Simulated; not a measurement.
# NbAs2: the cost of one run

Computed with an electronic-structure code (DFT PBE, scalar-relativistic, plane waves, PAW, unless a step's input says otherwise).

2 further runs of the same task are left out: 2 set aside as unsound or not needed.

### 1 The system as given

Symmetry: C2/m, No. 12, monoclinic system. Conventional cell: a = 9.436 Å, b = 3.419 Å, c = 7.840 Å, α = 90.00°, β = 119.71°, γ = 90.00°. Ta (site symmetry m) is surrounded by 8 As at 2.68 to 2.75 Å and 1 Ta at 3.03 Å. As (site symmetry m) has 1 As at 2.47 Å and 3 Ta at 2.68 Å as nearest neighbours. As (site symmetry m) is surrounded by 5 Ta at 2.72 to 2.75 Å.

As a file:

```
Ta As
1.0
     4.71793   -1.70953    0.00592
     4.71793    1.70953    0.00592
    -3.89428    0.00000    6.80403
Ta As
2 4
Direct
  0.84300 0.84300 0.80451
  0.15700 0.15700 0.19549
  0.14044 0.14044 0.52755
  0.85956 0.85956 0.47245
  0.59455 0.59455 0.89266
  0.40545 0.40545 0.10734
```

It goes back to an entry of the Materials Project.

It is the result of an earlier relaxation at this level (volume 18.31 Å³/atom; gap on the mesh: none (metal)).

### 2 Swap Ta → Nb

NbAs2 starts from the relaxed positions of TaAs2, with all lengths scaled by 0.990, a guess from tabulated radii.

### 3 A first look at the start (NbAs2)

input.yaml reads:

```yaml
crystal:
  lattice:
    - [4.6709808974, -1.6925160763, 0.0058631913]
    - [4.6709808974, 1.6925160763, 0.0058631913]
    - [-3.855528436, 0.0, 6.7363283455]
  atoms:
    - { symbol: Nb, position: [0.8429962424, 0.8429962424, 0.8045117008] }
    - { symbol: Nb, position: [0.1570037576, 0.1570037576, 0.1954882992] }
    - { symbol: As, position: [0.1404426366, 0.1404426366, 0.5275474483] }
    - { symbol: As, position: [0.8595573634, 0.8595573634, 0.4724525517] }
    - { symbol: As, position: [0.5945479117, 0.5945479117, 0.892659952] }
    - { symbol: As, position: [0.4054520883, 0.4054520883, 0.107340048] }
basis:
  ecutwfc: 420
kpoints:
  mp_grid: { grid: [6, 6, 4] }
hamiltonian:
  xc: pbe
scf:
  occupations: { method: gaussian, width: 0.1 }
output:
  forces: true
  stress: true
  eigenvalues: true
```

Launch:

```console
> dft run input.yaml --threads 1 --pin off --max-ram 2560MiB --backend cpu --events-out ev --progress --plain --runs-dir out
```

**Question.** How long does this run take on 1 thread of Arm Neoverse V2, shared host, and how much memory does it need?

About 13 s, with a peak of 0.49 GiB.
